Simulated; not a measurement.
**In2Ge: a trial structure relaxed**

Where does In2Ge go from the start given, AlB2 type (P6/mmm, No. 191)?

Computed with an electronic-structure code (DFT PBE, scalar-relativistic, plane waves, PAW, unless a step's input says otherwise).

## 1. The starting structure

The structure is hexagonal, space group P6/mmm (No. 191). Conventional cell: a = 4.049 Å, b = 4.049 Å, c = 4.371 Å, α = 90.00°, β = 90.00°, γ = 120.00°. Around In (site symmetry -6m2) lie 3 In at 2.34 Å. Around Ge (site symmetry 6/mmm) lie 12 In at 3.20 Å.

Structure file:

```cif
data_structure
_symmetry_space_group_name_H-M 'P 1'
_symmetry_Int_Tables_number 1
_cell_length_a 4.0486
_cell_length_b 4.0486
_cell_length_c 4.3715
_cell_angle_alpha 90.000
_cell_angle_beta 90.000
_cell_angle_gamma 120.000
_cell_volume 62.06
loop_
_atom_site_label
_atom_site_type_symbol
_atom_site_fract_x
_atom_site_fract_y
_atom_site_fract_z
_atom_site_occupancy
In1 In 0.33333 0.66667 0.50000 1
In2 In 0.66667 0.33333 0.50000 1
Ge1 Ge 0.00000 0.00000 0.00000 1
```

This is candidate A: AlB2 type (P6/mmm, No. 191).

## 2. Probe: one point at the start (candidate A)

File input.yaml:

```yaml
crystal:
  lattice:
    - [4.0486490755, 0.0, 0.0]
    - [-2.0243245378, 3.5062329504, 0.0]
    - [0.0, 0.0, 4.3714649486]
  atoms:
    - { symbol: In, position: [0.3333333333, 0.6666666667, 0.5] }
    - { symbol: In, position: [0.6666666667, 0.3333333333, 0.5] }
    - { symbol: Ge, position: [0.0, 0.0, 0.0] }
basis:
  ecutwfc: 420
kpoints:
  mp_grid: { grid: [6, 6, 4] }
hamiltonian:
  xc: pbe
scf:
  occupations: { method: gaussian, width: 0.1 }
  lower_state_search: "off"
output:
  forces: true
  stress: true
  eigenvalues: true
```

Command:

```sh
dft run input.yaml --threads 1 --pin off --max-ram 2560MiB --backend cpu --events-out ev --progress --plain --runs-dir out
```

The log of the run, shortened:

```text
[...]
SCF converged after 6 iterations
Free energy (F): -15486.313771 eV
[...]
E sigma→0 (E₀):  -15486.311361 eV
Entropy (-TS):   -0.004819 eV (-1.606 meV/atom)
Fermi energy:    12.581273 eV
[...]
--- Forces (eV/Å), atoms counted from 1 ---
  atom   1  In    -0.00000000    -0.00000000     0.00000000
  atom   2  In     0.00000000     0.00000000     0.00000000
  atom   3  Ge     0.00000000     0.00000000     0.00000000
[...]
--- Stress (GPa, compression-positive) ---
       55.612879       0.000000       0.000000
        0.000000      55.612879       0.000000
        0.000000       0.000000       1.752178
  P = ⅓ Tr σ = 37.6593 GPa (376.593 kbar)
--- Band table (eV; the first three rows and the last of 21) ---
  k-point 0: bands = ["-12.3347", "-12.3307", "-12.3307", "-12.3188", "-12.3188", "-3.8591", "-3.5805", "-3.5805", "-3.3579", "-3.3579", "-2.8976", "-2.8976", "-2.2823", "-2.2823", "-2.1099", "0.6043", "7.7486", "9.0557", "13.2428", "13.2428", "13.9847", "13.9847", "16.2033", "16.7630"]
[...]
```

Run time: 2 s. Hardware: 1 thread of Arm Neoverse V1, shared host; peak memory 0.33 GiB.

Read-out: pressure 37.7 GPa, largest force 0.00 eV/Å, gap on this mesh none (metal). Stress or forces are large, so a loose relaxation on a coarse mesh comes first.

## 3. Coarse relaxation (candidate A)

input.yaml: that of step 2 with these lines changed.

```diff
@@ -22 +22,6 @@
   eigenvalues: true
+relax:
+  adjacent_minimum: "off"
+  f_tol: 0.04
+  max_steps: 70
+  cell: { stress_tol: 0.4 }
```

Command:

```sh
dft run input.yaml --threads 1 --pin off --max-ram 2560MiB --backend cpu --events-out ev --progress --plain --runs-dir out
```

The log of the run:

```text
Warning: RAYON_NUM_THREADS=1 ignored (pool sized by the plan → 1); use --threads N
Engine: dft, aarch64-unknown-linux-gnu
Pseudopotentials: kind: paw
Pseudopotential: In, paw, valence charge 13, recommended cutoff 420 eV (normal), In.paw
Pseudopotential: Ge, paw, valence charge 14, recommended cutoff 420 eV (normal), Ge.paw
Functional definition: PBE
  parameter kappa = 0.804
  parameter beta = 0.06672455060314922
  exchange = pbe_x(kappa = kappa, mu = beta*pi^2/3)
  correlation = pbe_c(beta = beta)
Crystal: 3 atoms, lattice volume = 62.055 Å³
Basis set: ecut = 420 eV, 1203 PW (Γ), exchange–correlation on 60×60×60 points (8 copies of the dense FFT grid, shifted against one another)
Bands: 24, of which v1, the nominal top of the filled ones, is band 20 counted from 1 (19 counted from 0)
Symmetry: 24 space group operations
Space group: P6/mmm (ITA 191), of the structure as read, at distance tolerance 4.0e-5 Å
k-points: 21 of 144
Non-local potential: In, projectors of the file, l = 0: 2, l = 1: 2, l = 2: 2, l = 3: 2
Non-local potential: Ge, projectors of the file, l = 0: 2, l = 1: 2, l = 2: 3, l = 3: 1
PAW form: soft (Blöchl's): semilocal exchange-correlation on the pseudo side does not see the compensation charge
PAW one-centre angular grid: In, 590 points (default); XC on 64 Gauss nodes
PAW one-centre angular grid: Ge, 590 points (default); XC on 64 Gauss nodes
Initial density: superposition of atomic densities (neutral atoms: chi_scale 0, normalization atom), corrected by the library's trained network
Initial wavefunctions: pseudopotential atomic-orbital guess
Functional: x = pbe(κ = 0.804, μ = 0.2195149727645171), c = pbe(β = 0.06672455060314922)
SCF iter   1: F=—  HF=-15486.314250 eV  |F-HF|=—  |Δ(HF+E_count)|=         —  Δρ=1.58e-3  dr2=2.07e-3  ethr=1.77e-3  ⟨swp⟩=6.5  Hψ=2445  notcnv=0
preconditioner: auto → Resta (q_TF=auto, 2.536 Å⁻¹)  ε∞=3.7  [insulator: Δε(μ)=0.260 eV  Ē_g=18.250 eV  σ=0.100 eV  W_gap=0.59  n_scr=20 (ndim 8)  ℏωp=29.8 eV  f_vac=0.000  D(μ)=0.98/eV (n_scr^D=2)  ε∞_Penn≈3.7]
SCF iter   2: F=—  HF=-15486.313676 eV  |F-HF|=—  |Δ(HF+E_count)|=   5.73e-4  Δρ=9.41e-4  dr2=3.92e-4  ethr=5.17e-6  ⟨swp⟩=2.8  Hψ=1090  notcnv=0
SCF iter   3: F=—  HF=-15486.313750 eV  |F-HF|=—  |Δ(HF+E_count)|=   7.35e-5  Δρ=2.92e-4  dr2=6.22e-5  ethr=9.81e-7  ⟨swp⟩=2.0  Hψ=833  notcnv=0
SCF iter   4: F=—  HF=-15486.313767 eV  |F-HF|=—  |Δ(HF+E_count)|=   1.74e-5  Δρ=1.04e-4  dr2=8.44e-6  ethr=1.55e-7  ⟨swp⟩=2.0  Hψ=910  notcnv=0
SCF iter   5: F=—  HF=-15486.313771 eV  |F-HF|=—  |Δ(HF+E_count)|=   3.32e-6  Δρ=2.87e-5  dr2=6.01e-7  ethr=2.11e-8  ⟨swp⟩=2.0  Hψ=586  notcnv=0
SCF iter   6: F=-15486.313771 eV  HF=-15486.313771 eV  |F-HF|=4.53e-9  |Δ(HF+E_count)|=   3.12e-7  Δρ=5.36e-6  dr2=1.29e-8  ethr=2.50e-10  ⟨swp⟩=6.1  Hψ=2095  notcnv=0
SCF 1 converged in 6 iterations: F = -15486.313771 eV  dr2 = 1.29e-8
relax step   1: F+E_penalty+E_count = -15486.31377092 eV  Δ(F+E_penalty+E_count) = +0.000e0 eV  max|allowed force component| = 1.850e-16 eV/Å  Δτ_max = 0.0000 Å  P = +37.659 GPa  Ω = 62.055 Å³  (6 SCF iters, dr2 threshold 1.00e-7 eV, accepted)
Crystal: 3 atoms, lattice volume = 68.318 Å³
Basis set: ecut = 420 eV, 1341 PW (Γ), exchange–correlation on 60×60×60 points (8 copies of the dense FFT grid, shifted against one another)
Initial density: handed on by an earlier stage of this run
Initial wavefunctions: those handed on with the density
iter 1 solved again at ethr=2.73e-5 eV; its pass at ethr=3.10e-3 eV (dr2=1.09e-2 eV) is discarded
SCF iter   1: F=—  HF=-15487.951303 eV  |F-HF|=—  |Δ(HF+E_count)|=         —  Δρ=3.82e-3  dr2=1.11e-2  ethr=2.73e-5  ⟨swp⟩=1.8  Hψ=3040  notcnv=0
preconditioner: auto → Kerker (q_TF=auto, 2.495 Å⁻¹)  [metal: Δε(μ)=0.077 eV  Ē_g=17.822 eV  σ=0.100 eV  W_gap=0.40  n_scr=20 (ndim 8)  ℏωp=28.4 eV  f_vac=0.000  D(μ)=1.35/eV (n_scr^D=8)]
SCF iter   2: F=—  HF=-15487.950143 eV  |F-HF|=—  |Δ(HF+E_count)|=   1.16e-3  Δρ=2.34e-3  dr2=4.85e-3  ethr=2.73e-5  ⟨swp⟩=1.0  Hψ=504  notcnv=0
SCF iter   3: F=—  HF=-15487.949385 eV  |F-HF|=—  |Δ(HF+E_count)|=   7.58e-4  Δρ=5.54e-4  dr2=4.83e-4  ethr=1.21e-5  ⟨swp⟩=2.9  Hψ=942  notcnv=0
SCF iter   4: F=—  HF=-15487.949289 eV  |F-HF|=—  |Δ(HF+E_count)|=   9.63e-5  Δρ=2.96e-4  dr2=1.20e-4  ethr=1.21e-6  ⟨swp⟩=2.0  Hψ=915  notcnv=0
SCF iter   5: F=—  HF=-15487.949253 eV  |F-HF|=—  |Δ(HF+E_count)|=   3.57e-5  Δρ=1.33e-4  dr2=2.43e-5  ethr=3.01e-7  ⟨swp⟩=2.0  Hψ=919  notcnv=0
SCF iter   6: F=—  HF=-15487.949252 eV  |F-HF|=—  |Δ(HF+E_count)|=   1.17e-6  Δρ=4.09e-5  dr2=9.97e-7  ethr=6.06e-8  ⟨swp⟩=2.0  Hψ=602  notcnv=0
SCF iter   7: F=-15487.949252 eV  HF=-15487.949252 eV  |F-HF|=1.25e-8  |Δ(HF+E_count)|=   3.32e-7  Δρ=7.92e-6  dr2=2.72e-8  ethr=7.50e-10  ⟨swp⟩=5.3  Hψ=2123  notcnv=0
SCF 2 converged in 7 iterations: F = -15487.949252 eV  dr2 = 2.72e-8
relax step   2: F+E_penalty+E_count = -15487.94925218 eV  Δ(F+E_penalty+E_count) = -1.635e0 eV  max|allowed force component| = 2.899e-16 eV/Å  Δτ_max = 0.0000 Å  P = +19.825 GPa  Ω = 68.318 Å³  energy of the carried Pulay correction = -2.403e-3 eV  (7 SCF iters, dr2 threshold 3.00e-7 eV, accepted)
Crystal: 3 atoms, lattice volume = 73.881 Å³
Basis set: ecut = 420 eV, 1461 PW (Γ), exchange–correlation on 60×60×60 points (8 copies of the dense FFT grid, shifted against one another)
iter 1 solved again at ethr=2.61e-5 eV; its pass at ethr=3.10e-3 eV (dr2=1.04e-2 eV) is discarded
SCF iter   1: F=—  HF=-15488.852694 eV  |F-HF|=—  |Δ(HF+E_count)|=         —  Δρ=3.27e-3  dr2=1.05e-2  ethr=2.61e-5  ⟨swp⟩=2.0  Hψ=3288  notcnv=0
preconditioner: auto → Kerker (q_TF=auto, 2.463 Å⁻¹)  [metal: Δε(μ)=0.026 eV  Ē_g=17.441 eV  σ=0.100 eV  W_gap=0.14  n_scr=20 (ndim 8)  ℏωp=27.3 eV  f_vac=0.000  D(μ)=2.02/eV (n_scr^D=20)]
SCF iter   2: F=—  HF=-15488.851337 eV  |F-HF|=—  |Δ(HF+E_count)|=   1.36e-3  Δρ=2.04e-3  dr2=4.87e-3  ethr=2.61e-5  ⟨swp⟩=1.0  Hψ=504  notcnv=0
SCF iter   3: F=—  HF=-15488.850257 eV  |F-HF|=—  |Δ(HF+E_count)|=   1.08e-3  Δρ=4.20e-4  dr2=4.07e-4  ethr=1.22e-5  ⟨swp⟩=2.2  Hψ=656  notcnv=0
SCF iter   4: F=—  HF=-15488.850201 eV  |F-HF|=—  |Δ(HF+E_count)|=   5.65e-5  Δρ=2.35e-4  dr2=6.87e-5  ethr=1.02e-6  ⟨swp⟩=2.0  Hψ=917  notcnv=0
SCF iter   5: F=—  HF=-15488.850179 eV  |F-HF|=—  |Δ(HF+E_count)|=   2.19e-5  Δρ=1.12e-4  dr2=1.16e-5  ethr=1.72e-7  ⟨swp⟩=2.0  Hψ=920  notcnv=0
SCF iter   6: F=—  HF=-15488.850173 eV  |F-HF|=—  |Δ(HF+E_count)|=   5.75e-6  Δρ=4.21e-5  dr2=1.03e-6  ethr=2.89e-8  ⟨swp⟩=2.0  Hψ=921  notcnv=0
SCF iter   7: F=-15488.850174 eV  HF=-15488.850174 eV  |F-HF|=1.92e-8  |Δ(HF+E_count)|=   4.50e-7  Δρ=9.14e-6  dr2=4.92e-8  ethr=7.50e-10  ⟨swp⟩=5.8  Hψ=2147  notcnv=0
SCF 3 converged in 7 iterations: F = -15488.850174 eV  dr2 = 4.92e-8
relax step   3: F+E_penalty+E_count = -15488.85017366 eV  Δ(F+E_penalty+E_count) = -9.009e-1 eV  max|allowed force component| = 2.282e-16 eV/Å  Δτ_max = 0.0000 Å  P = +9.085 GPa  Ω = 73.881 Å³  energy of the carried Pulay correction = -4.333e-3 eV  (7 SCF iters, dr2 threshold 3.00e-7 eV, accepted)
[... from here on, the SCF cycles and remarks between the steps are left out ...]
relax step   4: F+E_penalty+E_count = -15489.30699276 eV  Δ(F+E_penalty+E_count) = -4.568e-1 eV  max|allowed force component| = 1.974e-16 eV/Å  Δτ_max = 0.0000 Å  P = +2.950 GPa  Ω = 76.746 Å³  energy of the carried Pulay correction = -5.215e-3 eV  (7 SCF iters, dr2 threshold 3.00e-7 eV, accepted)
relax step   5: F+E_penalty+E_count = -15489.45741873 eV  Δ(F+E_penalty+E_count) = -1.504e-1 eV  max|allowed force component| = 1.974e-16 eV/Å  Δτ_max = 0.0000 Å  P = +0.537 GPa  Ω = 76.926 Å³  energy of the carried Pulay correction = -5.215e-3 eV  (7 SCF iters, dr2 threshold 3.00e-7 eV, accepted)
relax step   6: F+E_penalty+E_count = -15489.56250093 eV  Δ(F+E_penalty+E_count) = -1.051e-1 eV  max|allowed force component| = 1.295e-16 eV/Å  Δτ_max = 0.0000 Å  P = -0.283 GPa  Ω = 75.212 Å³  energy of the carried Pulay correction = -4.597e-3 eV  (6 SCF iters, dr2 threshold 3.00e-7 eV, accepted)
relax step   7: F+E_penalty+E_count = -15489.63112458 eV  Δ(F+E_penalty+E_count) = -6.862e-2 eV  max|allowed force component| = 2.282e-16 eV/Å  Δτ_max = 0.0000 Å  P = -0.187 GPa  Ω = 72.525 Å³  energy of the carried Pulay correction = -3.636e-3 eV  (6 SCF iters, dr2 threshold 3.00e-7 eV, accepted)
relax step   8: F+E_penalty+E_count = -15489.67135220 eV  Δ(F+E_penalty+E_count) = -4.023e-2 eV  max|allowed force component| = 1.727e-16 eV/Å  Δτ_max = 0.0000 Å  P = +0.278 GPa  Ω = 69.601 Å³  energy of the carried Pulay correction = -2.554e-3 eV  (6 SCF iters, dr2 threshold 3.00e-7 eV, accepted)
relax step   9: F+E_penalty+E_count = -15489.66800664 eV  Δ(F+E_penalty+E_count) = +3.346e-3 eV  max|allowed force component| = 3.701e-17 eV/Å  Δτ_max = 0.0000 Å  P = -0.141 GPa  Ω = 70.903 Å³  energy of the carried Pulay correction = -3.040e-3 eV  (5 SCF iters, dr2 threshold 3.00e-7 eV, rejected (line search))
relax step  10: F+E_penalty+E_count = -15489.66998275 eV  Δ(F+E_penalty+E_count) = +1.369e-3 eV  max|allowed force component| = 1.264e-16 eV/Å  Δτ_max = 0.0000 Å  P = -1.290 GPa  Ω = 71.105 Å³  energy of the carried Pulay correction = -3.097e-3 eV  (7 SCF iters, rejected (line search))
relax step  11: F+E_penalty+E_count = -15489.67406243 eV  Δ(F+E_penalty+E_count) = -2.710e-3 eV  max|allowed force component| = 1.172e-16 eV/Å  Δτ_max = 0.0000 Å  P = +0.111 GPa  Ω = 69.948 Å³  energy of the carried Pulay correction = -2.683e-3 eV  (6 SCF iters, accepted)
relax step  12: F+E_penalty+E_count = -15489.67451945 eV  Δ(F+E_penalty+E_count) = -4.570e-4 eV  max|allowed force component| = 8.018e-17 eV/Å  Δτ_max = 0.0000 Å  P = +0.032 GPa  Ω = 70.204 Å³  energy of the carried Pulay correction = -2.780e-3 eV  (4 SCF iters, dr2 threshold 3.00e-7 eV, accepted)
relax step  13: F+E_penalty+E_count = -15489.85815703 eV  Δ(F+E_penalty+E_count) = -1.836e-1 eV  max|allowed force component| = 6.168e-17 eV/Å  Δτ_max = 0.0000 Å  P = +4.039 GPa  Ω = 70.204 Å³  stress off target by 5.97e0 GPa  SCF on the basis re-selected at this cell (its energy is not comparable with the rows above)  (7 SCF iters)
relax step  14: F+E_penalty+E_count = -15489.93204837 eV  Δ(F+E_penalty+E_count) = -7.389e-2 eV  max|allowed force component| = 1.049e-16 eV/Å  Δτ_max = 0.0000 Å  P = +1.993 GPa  Ω = 72.770 Å³  energy of the carried Pulay correction = -7.106e-4 eV  (6 SCF iters, dr2 threshold 3.00e-7 eV, accepted)
relax step  15: F+E_penalty+E_count = -15489.96615978 eV  Δ(F+E_penalty+E_count) = -3.411e-2 eV  max|allowed force component| = 8.018e-17 eV/Å  Δτ_max = 0.0000 Å  P = +0.492 GPa  Ω = 75.341 Å³  energy of the carried Pulay correction = -1.501e-3 eV  (6 SCF iters, dr2 threshold 3.00e-7 eV, accepted)
relax step  16: F+E_penalty+E_count = -15489.96869801 eV  Δ(F+E_penalty+E_count) = -2.538e-3 eV  max|allowed force component| = 4.318e-17 eV/Å  Δτ_max = 0.0000 Å  P = +0.050 GPa  Ω = 76.205 Å³  energy of the carried Pulay correction = -1.784e-3 eV  (5 SCF iters, dr2 threshold 3.00e-7 eV, accepted)
iter 1 solved again at ethr=2.81e-7 eV; its pass at ethr=3.10e-3 eV (dr2=1.13e-4 eV) is discarded
SCF iter   1: F=—  HF=-15489.962933 eV  |F-HF|=—  |Δ(HF+E_count)|=         —  Δρ=1.19e-3  dr2=2.61e-5  ethr=2.81e-7  ⟨swp⟩=2.5  Hψ=3281  notcnv=0
preconditioner: auto → Kerker (q_TF=auto, 2.450 Å⁻¹)  [metal: Δε(μ)=0.064 eV  Ē_g=16.966 eV  σ=0.100 eV  W_gap=0.34  n_scr=26 (ndim 8)  ℏωp=26.9 eV  f_vac=0.000  D(μ)=2.60/eV (n_scr^D=26)]
SCF iter   2: F=—  HF=-15489.968232 eV  |F-HF|=—  |Δ(HF+E_count)|=   5.30e-3  Δρ=6.01e-4  dr2=6.30e-6  ethr=6.53e-8  ⟨swp⟩=2.0  Hψ=612  notcnv=0
SCF iter   3: F=—  HF=-15489.970009 eV  |F-HF|=—  |Δ(HF+E_count)|=   1.78e-3  Δρ=2.94e-5  dr2=5.24e-8  ethr=1.58e-8  ⟨swp⟩=2.0  Hψ=613  notcnv=0
SCF iter   4: F=—  HF=-15489.970018 eV  |F-HF|=—  |Δ(HF+E_count)|=   8.80e-6  Δρ=3.38e-6  dr2=1.00e-8  ethr=1.31e-10  ⟨swp⟩=2.0  Hψ=928  notcnv=0
SCF iter   5: F=—  HF=-15489.970018 eV  |F-HF|=—  |Δ(HF+E_count)|=   6.14e-9  Δρ=1.94e-6  dr2=3.26e-9  ethr=4.80e-12  ⟨swp⟩=4.3  Hψ=1900  notcnv=0
SCF iter   6: F=-15489.970018 eV  HF=-15489.970018 eV  |F-HF|=1.46e-11  |Δ(HF+E_count)|=   5.16e-9  Δρ=4.37e-7  dr2=1.44e-10  ethr=4.80e-12  ⟨swp⟩=4.0  Hψ=1547  notcnv=0
SCF 17 converged in 6 iterations: F = -15489.970018 eV  dr2 = 1.44e-10
relax step  17: F+E_penalty+E_count = -15489.97001808 eV  Δ(F+E_penalty+E_count) = -1.320e-3 eV  max|allowed force component| = 1.234e-17 eV/Å  Δτ_max = 0.0000 Å  P = +0.031 GPa  Ω = 76.205 Å³  stress off target by 1.26e-1 GPa  SCF on the basis re-selected at this cell (its energy is not comparable with the rows above)  (6 SCF iters)
basis re-selected at this cell: Δ(F+E_penalty+E_count) = -1.320e-3 eV, ΔP = -0.019 GPa vs the last step (what re-selecting the basis moved, of the pressure what is left beyond the Pulay correction that the steps carried, after the strain that the cell walked since its last selection, with what the two solves' SCF thresholds leave and, on support functions, any second-order correction that the steps lacked; it is no measure of the basis error at this ecutwfc). This SCF's stress stands 1.26e-1 GPa from its target on what of the cell is left free (relax.cell.stress_tol is 4.00e-1 GPa) and its largest allowed force component is 1.23e-17 eV/Å (relax.f_tol is 4.00e-2 eV/Å): within both
SCF converged after 6 iterations
Free energy (F): -15489.970018 eV
Harris-Foulkes:  -15489.970018 eV  (|F-HF|=1.46e-11)
Internal energy: -15489.956972 eV  (E = F + TS)
E sigma→0 (E₀):  -15489.963495 eV
Entropy (-TS):   -0.013046 eV (-4.349 meV/atom)
Fermi energy:    9.530223 eV
--- Per-component energies (eV) ---
  E_band       = -199.586915
  E_kinetic    = 591.031143
  E_local      = -4492.528158  (includes V_loc(G=0)·N_el)
  E_nonlocal   = 1145.813691
  E_hartree    = 1860.495076
  E_xc         = -506.542902
  E_vxc        = -263.007226  (∫ρ·V_xc dr)
  E_paw        = -10319.265124  (= ΣΔE_a)
  E_vpaw       = -901.887197  (= ΣTr[D̂ρ^β])
  E_aug_tail   = 0.000386  (compensation charges beyond the density's cutoff)
  E_ewald      = -3768.961085
  E_smearing   = -0.013046  (= −TS)
  E_closure    = 0.000000  (closes the sum)
  Σ components = -15489.970018   (vs F -15489.970018, Δ=0.00e0)
--- Forces (eV/Å), atoms counted from 1 ---
  atom   1  In     0.00000000     0.00000000     0.00000000
  atom   2  In     0.00000000     0.00000000     0.00000000
  atom   3  Ge    -0.00000000    -0.00000000     0.00000000
  max |Σ_I F_I| component: 1.85e-17 eV/Å
--- Stress (GPa, compression-positive) ---
        0.109156       0.000000       0.000000
        0.000000       0.109156       0.000000
        0.000000       0.000000      -0.126434
  P = ⅓ Tr σ = 0.0306 GPa (0.306 kbar)
--- Band table (eV; the first three rows and the last of 21) ---
  k-point 0: bands = ["-15.2173", "-15.2173", "-15.1841", "-15.1717", "-15.1717", "-5.3460", "-5.1288", "-5.1288", "-5.0823", "-5.0020", "-5.0020", "-4.9611", "-4.9611", "-4.8424", "-4.8424", "-0.8593", "4.4236", "7.3958", "7.8593", "7.8593", "8.5139", "8.5139", "12.8186", "16.7328"]
  k-point 1: bands = ["-15.2166", "-15.2166", "-15.1782", "-15.1782", "-15.1646", "-5.1916", "-5.1238", "-5.1238", "-5.0838", "-5.0838", "-4.9511", "-4.9511", "-4.9006", "-4.9006", "-4.8856", "0.0225", "4.7707", "8.2380", "8.6747", "8.6747", "8.7956", "9.4229", "9.4229", "13.3855"]
  k-point 2: bands = ["-15.2160", "-15.2160", "-15.1847", "-15.1847", "-15.1451", "-5.1729", "-5.1729", "-5.1091", "-5.1091", "-5.0398", "-4.9672", "-4.9672", "-4.9316", "-4.9316", "-4.6839", "2.0427", "3.2939", "8.5526", "9.5185", "10.2037", "10.2037", "10.8022", "10.9437", "10.9437"]
  k-point 20: bands = ["-15.2157", "-15.2157", "-15.1848", "-15.1848", "-15.1450", "-5.3075", "-5.2270", "-5.1206", "-5.1206", "-5.0773", "-5.0773", "-4.9293", "-4.7473", "-4.7473", "-4.7091", "2.7328", "5.7370", "5.7370", "6.0610", "7.1420", "7.1420", "12.5455", "12.6599", "12.6599"]
--- Relaxed structure (15 steps of the walk, 13 accepted, 2 SCFs on fresh bases) ---
  F+E_penalty+E_count = -15489.97001808 eV   max|allowed force component| = 1.234e-17 eV/Å   (the final SCF, on the basis selected at the relaxed cell)
  cell:  # Å, volume = 76.2052 Å³
    - [5.1964207300706065, 3.705123394161737e-11, 0.0]
    - [-2.598210365067391, 4.500232360974699, 0.0]
    - [0.0, 0.0, 3.258707135357399]
  atoms:
    - { symbol: In, position: [0.3333333333333333, 0.6666666666666666, 0.5] }
    - { symbol: In, position: [0.6666666666666667, 0.3333333333333333, 0.5] }
    - { symbol: Ge, position: [-3.14032579965264e-35, 3.051597242299177e-35, 0.0] }
```

Wall time 40 s (1 thread of Arm Neoverse V1, shared host); peak memory 0.36 GiB.

Relaxation path:

| step | E - E(step 1) (eV/cell) | largest force component (eV/Å) | pressure (GPa) | volume (Å³) |
| --- | --- | --- | --- | --- |
| 1 | 0.0000 | 0.0000 | 37.66 | 62.06 |
| 2 | -1.6355 | 0.0000 | 19.82 | 68.32 |
| 3 | -2.5364 | 0.0000 | 9.08 | 73.88 |
| 4 | -2.9932 | 0.0000 | 2.95 | 76.75 |
| 5 | -3.1436 | 0.0000 | 0.54 | 76.93 |
| 6 | -3.2487 | 0.0000 | -0.28 | 75.21 |
| 7 | -3.3174 | 0.0000 | -0.19 | 72.52 |
| 8 | -3.3576 | 0.0000 | 0.28 | 69.60 |
| 9 | -3.3542 | 0.0000 | -0.14 | 70.90 |
| 10 | -3.3562 | 0.0000 | -1.29 | 71.11 |
| 11 | -3.3603 | 0.0000 | 0.11 | 69.95 |
| 12 | -3.3607 | 0.0000 | 0.03 | 70.20 |
| 13 | -3.5444 | 0.0000 | 4.04 | 70.20 |
| 14 | -3.6183 | 0.0000 | 1.99 | 72.77 |
| 15 | -3.6524 | 0.0000 | 0.49 | 75.34 |
| 16 | -3.6549 | 0.0000 | 0.05 | 76.21 |
| 17 | -3.6562 | 0.0000 | 0.03 | 76.21 |

Step 1 is the start. Steps 13, 17 each repeat the geometry before them on a plane-wave basis chosen anew, so the energy can jump there without any move. Steps 9, 10 were tried and not accepted.

|  | before | after | change |
| --- | --- | --- | --- |
| a (Å) | 4.049 | 5.196 | +28.3 % |
| b (Å) | 4.049 | 5.196 | +28.3 % |
| c (Å) | 4.371 | 3.259 | -25.5 % |
| volume (Å³/atom) | 20.69 | 25.40 | +22.8 % |
| shortest distance (Å) | 2.337 | 3.000 | +28.3 % |
| space group (0.01 Å) | P6/mmm | P6/mmm | same |

Forces and stress were held to the start's 24 operations: a distortion of lower symmetry was not tested.

(Continued in part 2 of 3.)
